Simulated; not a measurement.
**YRh: two normal modes frozen in**

Program: an electronic-structure code. Level of theory: DFT PBE, scalar-relativistic, plane waves, PAW. These are calculated values, not measurements.

### 1 The structure to begin with

The structure is cubic, space group Pm-3m (No. 221). The conventional cell has a = 3.407 Å, b = 3.407 Å, c = 3.407 Å, α = 90.00°, β = 90.00°, γ = 90.00°. Y (site symmetry m-3m) has 8 Rh at 2.95 Å as nearest neighbours. Rh (site symmetry m-3m) has 8 Y at 2.95 Å as nearest neighbours.

Coordinates:

```cif
data_structure
_symmetry_space_group_name_H-M 'Pm-3m'
_symmetry_Int_Tables_number 221
_cell_length_a 3.4070
_cell_length_b 3.4070
_cell_length_c 3.4070
_cell_angle_alpha 90.000
_cell_angle_beta 90.000
_cell_angle_gamma 90.000
_cell_volume 39.55
loop_
_atom_site_label
_atom_site_type_symbol
_atom_site_symmetry_multiplicity
_atom_site_Wyckoff_symbol
_atom_site_fract_x
_atom_site_fract_y
_atom_site_fract_z
_atom_site_occupancy
Y1 Y 1 b 0.50000 0.50000 0.50000 1
Rh1 Rh 1 a 0.00000 0.00000 0.00000 1
```

The structure comes from the Crystallography Open Database.

### 6 The grid

The energy is mapped over two normal modes frozen in (zone-centre modes of the cell shown).

The axes are (1) amplitude of mode 4 (138 cm⁻¹), largest displacement: 11 values from −0.227 Å; (2) amplitude of mode 6 (138 cm⁻¹), largest displacement: 11 values from −0.227 Å.

Nothing else is relaxed (the cell and all other modes fixed). Energies count from the relaxed high-symmetry cell. Points are written as (first, second).

Displacement patterns for an amplitude of 1 (Å):

```
atom      x1     y1     z1     x2     y2      z2
  Y1   1.000  0.000  0.000  0.000  0.000   1.000
 Rh2  -0.864  0.000  0.000  0.000  0.000  -0.864
```

(The set-up runs are not shown.)

### 7 Point (−0.136 Å, −0.045 Å)

Contents of input.yaml:

```yaml
crystal:
  lattice:
    - [3.4339369814, 0.0, 0.0]
    - [0.0, 3.4339369814, 0.0]
    - [0.0, 0.0, 3.4339369814]
  atoms:
    - { symbol: "Y", position: [0.4603370706, 0.5, 0.4867790235] }
    - { symbol: Rh, position: [0.0342670332, 0.0, 0.0114223444] }
basis:
  ecutwfc: 420
kpoints:
  mp_grid: { grid: [14, 14, 14] }
hamiltonian:
  xc: pbe
scf:
  occupations: { method: gaussian, width: 0.15 }
output:
  forces: true
  stress: true
  eigenvalues: true
```

The run is started by

```bash
dft run input.yaml --threads 1 --pin off --max-ram 2048MiB --backend cpu --events-out ev --progress --plain --runs-dir out
```

What time and memory should one allow on 1 thread of Arm Neoverse V2, shared host?

About 34 s, with a peak of 0.81 GiB.
